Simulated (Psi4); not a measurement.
# C6H10OS (SMILES CS/C(C)=C/C(C)=O) at B3LYP/6-31G(d) (Cartesian functions)

Aim: the vertical ionisation energy of C6H10OS at B3LYP/6-31G* (Cartesian functions), from 2 runs. 

Program for the calculation: Psi4 1.11.

2 further runs of the same task are left out: 2 set aside as unsound or not needed. Runs told in other sessions of the task aren't counted.

## Step 1: Starting point

C6H10OS has 18 atoms, charge 0, and is taken as a singlet. SMILES: `CS/C(C)=C/C(C)=O`. Geometry: relaxed at PBE0-D4/def2-TZVP. This is one conformer, not always the lowest.

Some bond lengths: C1–S2 1.795 Å, S2–C3 1.747 Å, C3–C4 1.488 Å, C3–C5 1.350 Å, C5–C6 1.466 Å, C6–C7 1.510 Å, C6–O8 1.217 Å, C1–H9 1.089 Å, C1–H10 1.090 Å, C1–H11 1.089 Å, C4–H12 1.093 Å, C4–H13 1.087 Å, C4–H14 1.093 Å, C5–H15 1.087 Å, C7–H16 1.094 Å, C7–H17 1.088 Å. Some angles: C1–S2–C3 105.1°, S2–C3–C4 119.1°, S2–C3–C5 115.7°, C4–C3–C5 125.2°, C3–C5–C6 127.2°, C5–C6–C7 114.3°, C5–C6–O8 125.3°, C7–C6–O8 120.4°, S2–C1–H9 112.1°, S2–C1–H10 104.9°.

## Step 2: The energy at B3LYP/6-31G(d) (Cartesian functions)

The input, calc.in:

```
memory 2200 MB

molecule geom {
  0 1
  C      2.968150     1.419400     0.061950
  S      1.266720     1.721710    -0.421840
  C      0.410840     0.252630    -0.018320
  C      1.164200    -0.882240     0.581710
  C     -0.911740     0.252170    -0.289280
  C     -1.863690    -0.838910    -0.057560
  C     -3.281520    -0.524730    -0.470230
  O     -1.588160    -1.922930     0.422700
  H      3.064580     1.247130     1.133310
  H      3.499630     2.337010    -0.192370
  H      3.411890     0.594690    -0.494530
  H      1.963430    -1.209070    -0.089090
  H      0.489530    -1.712980     0.770790
  H      1.635940    -0.576460     1.519470
  H     -1.338300     1.150370    -0.728030
  H     -3.319850    -0.276330    -1.534860
  H     -3.922050    -1.380920    -0.268510
  H     -3.649590     0.349440     0.074720
  symmetry c1
}

set puream false
set e_convergence 1e-09
set d_convergence 1e-08
set scf_type pk
set dft_radial_points 99
set dft_spherical_points 590

e_tot = energy("b3lyp/6-31G*")
```

Launch:

```bash
psi4 -i calc.in -o calc.out -n 1
```

calc.out:

```text
[...]
  Running in c1 symmetry.
[...]
  Nuclear repulsion =  430.708453882763649
[...]
  Multiplicity = 1
[...]
  Nalpha       = 35
  Nbeta        = 35
[...]
    Number of basis functions: 144
[...]
   @RKS iter   1:  -707.50616406448614   -2.24995e-01   7.26167e-03 ADIIS/DIIS
[...]
   @RKS iter  14:  -708.05758215853859   -5.34328e-12   1.58468e-09 DIIS
[...]
    Orbital Energies [Eh]
    ---------------------
    Doubly Occupied:
       1A    -88.894063     2A    -19.118906     3A    -10.262157
       4A    -10.241410     5A    -10.225260     6A    -10.186415
       7A    -10.182173     8A    -10.177177     9A     -7.956408
      10A     -5.921410    11A     -5.917070    12A     -5.911728
      13A     -1.024099    14A     -0.849399    15A     -0.776641
      16A     -0.745895    17A     -0.703298    18A     -0.665480
      19A     -0.569418    20A     -0.502668    21A     -0.487514
      22A     -0.456346    23A     -0.454770    24A     -0.434344
      25A     -0.427788    26A     -0.419455    27A     -0.407238
      28A     -0.400960    29A     -0.376545    30A     -0.371016
      31A     -0.351547    32A     -0.326270    33A     -0.306380
      34A     -0.233024    35A     -0.219035
[...]
  @RKS Final Energy:  -708.05758215853859
   => Energetics <=
    Nuclear Repulsion Energy =            430.7084538827636493
    One-Electron Energy =               -1823.6944711826158709
    Two-Electron Energy =                 741.9579615738851999
    DFT Exchange-Correlation Energy =     -57.0295264325715792
    Empirical Dispersion Energy =           0.0000000000000000
    VV10 Nonlocal Energy =                  0.0000000000000000
    Total Energy =                       -708.0575821585385938
[...]
 Multipole Moments:
 ------------------------------------------------------------------------------------
     Multipole            Electronic (a.u.)      Nuclear  (a.u.)        Total (a.u.)
 ------------------------------------------------------------------------------------
 L = 1.  Multiply by 2.5417464519 to convert [e a0] to [Debye]
 Dipole X            :         -1.0021043            1.8343718            0.8322674
 Dipole Y            :          1.7101347           -0.9893483            0.7207863
 Dipole Z            :         -0.9134461            0.8088360           -0.1046101
 Magnitude           :                                                    1.1059590
[...]
```

It took 65 s on 1 thread of AMD EPYC 7B13 (Zen 3), shared host; peak memory 1.3 GiB.

## Step 3: The doublet cation at the same level

The input, job.dat:

```
memory 2200 mb

molecule molecule1 {
  1 2
  C      2.968150     1.419400     0.061950
  S      1.266720     1.721710    -0.421840
  C      0.410840     0.252630    -0.018320
  C      1.164200    -0.882240     0.581710
  C     -0.911740     0.252170    -0.289280
  C     -1.863690    -0.838910    -0.057560
  C     -3.281520    -0.524730    -0.470230
  O     -1.588160    -1.922930     0.422700
  H      3.064580     1.247130     1.133310
  H      3.499630     2.337010    -0.192370
  H      3.411890     0.594690    -0.494530
  H      1.963430    -1.209070    -0.089090
  H      0.489530    -1.712980     0.770790
  H      1.635940    -0.576460     1.519470
  H     -1.338300     1.150370    -0.728030
  H     -3.319850    -0.276330    -1.534860
  H     -3.922050    -1.380920    -0.268510
  H     -3.649590     0.349440     0.074720
  symmetry c1
}

set {
  reference uks
  puream false
  e_convergence 1e-09
  d_convergence 1e-08
  scf_type pk
  dft_radial_points 99
  dft_spherical_points 590
  maxiter 100
}

energy_value, wavefunction = energy("b3lyp/6-31G*", return_wfn=True)
print_variables()
```

Launch:

```bash
psi4 -i job.dat -o job.out -n 1
```

job.out:

```text
[...]
  Running in c1 symmetry.
[...]
  Nuclear repulsion =  430.708453882763649
[...]
  Multiplicity = 2
[...]
  Nalpha       = 35
  Nbeta        = 34
[...]
    Number of basis functions: 144
[...]
   @UKS iter   1:  -707.22942285729744    5.17461e-02   7.05586e-03 DIIS/ADIIS
[...]
   @UKS iter  27:  -707.76248834131650   -1.18234e-11   6.43703e-09 DIIS
[...]
   @S^2 Observed:                7.687436929E-01
[...]
    Orbital Energies [Eh]
    ---------------------
    Alpha Occupied:
       1A    -89.148861     2A    -19.318952     3A    -10.463951
       4A    -10.447945     5A    -10.427714     6A    -10.410345
       7A    -10.364560     8A    -10.326007     9A     -8.208296
      10A     -6.171279    11A     -6.170898    12A     -6.166338
      13A     -1.218652    14A     -1.074787    15A     -0.992597
      16A     -0.925979    17A     -0.888801    18A     -0.862622
      19A     -0.770473    20A     -0.703294    21A     -0.686725
      22A     -0.649674    23A     -0.636256    24A     -0.614738
      25A     -0.614628    26A     -0.600730    27A     -0.591844
      28A     -0.580024    29A     -0.562556    30A     -0.539426
      31A     -0.535427    32A     -0.535080    33A     -0.519809
      34A     -0.460256    35A     -0.420834
[...]
  @UKS Final Energy:  -707.76248834131650
   => Energetics <=
    Nuclear Repulsion Energy =            430.7084538827636493
    One-Electron Energy =               -1809.7124569662016711
    Two-Electron Energy =                 727.9947082389344359
    DFT Exchange-Correlation Energy =     -56.7531934968130045
    Empirical Dispersion Energy =           0.0000000000000000
    VV10 Nonlocal Energy =                  0.0000000000000000
    Total Energy =                       -707.7624883413164980
  UHF NO Occupations:
  HONO-2 :   33  A 1.9978805
  HONO-1 :   34  A 1.9936004
[...]
 Multipole Moments:
 ------------------------------------------------------------------------------------
     Multipole            Electronic (a.u.)      Nuclear  (a.u.)        Total (a.u.)
 ------------------------------------------------------------------------------------
 L = 1.  Multiply by 2.5417464519 to convert [e a0] to [Debye]
 Dipole X            :         -0.4062307            1.8343718            1.4281410
 Dipole Y            :          2.3846553           -0.9893483            1.3953070
 Dipole Z            :         -1.0553375            0.8088360           -0.2465015
 Magnitude           :                                                    2.0117732
[...]
```

Wall time 2.9 min (1 thread of AMD EPYC 7B13 (Zen 3), shared host); peak memory 1.3 GiB.

## Step 4: What came out

Level: B3LYP/6-31G* (Cartesian functions).

| quantity | value |
| --- | --- |
| singlet C6H10OS: total energy | -708.05758 Eh |
| singlet C6H10OS: dipole moment | 2.81 D |
| singlet C6H10OS: HOMO energy | -5.96 eV |
| singlet C6H10OS: LUMO energy | -1.18 eV |
| singlet C6H10OS: HOMO–LUMO gap | 4.78 eV |
| doublet cation: total energy | -707.76249 Eh |
| doublet cation: HOMO energy (highest over α and β) | -11.33 eV |
| doublet cation: LUMO energy (lowest over α and β) | -10.09 eV |
| doublet cation: ⟨S²⟩ | 0.769 |
| vertical ionisation energy (to the doublet cation) | 8.030 eV |

What this shows: Removing an electron at fixed nuclei costs 8.03 eV (775 kJ/mol). −ε(HOMO) before ionisation, 5.96 eV, is 2.07 eV below this ionisation energy.
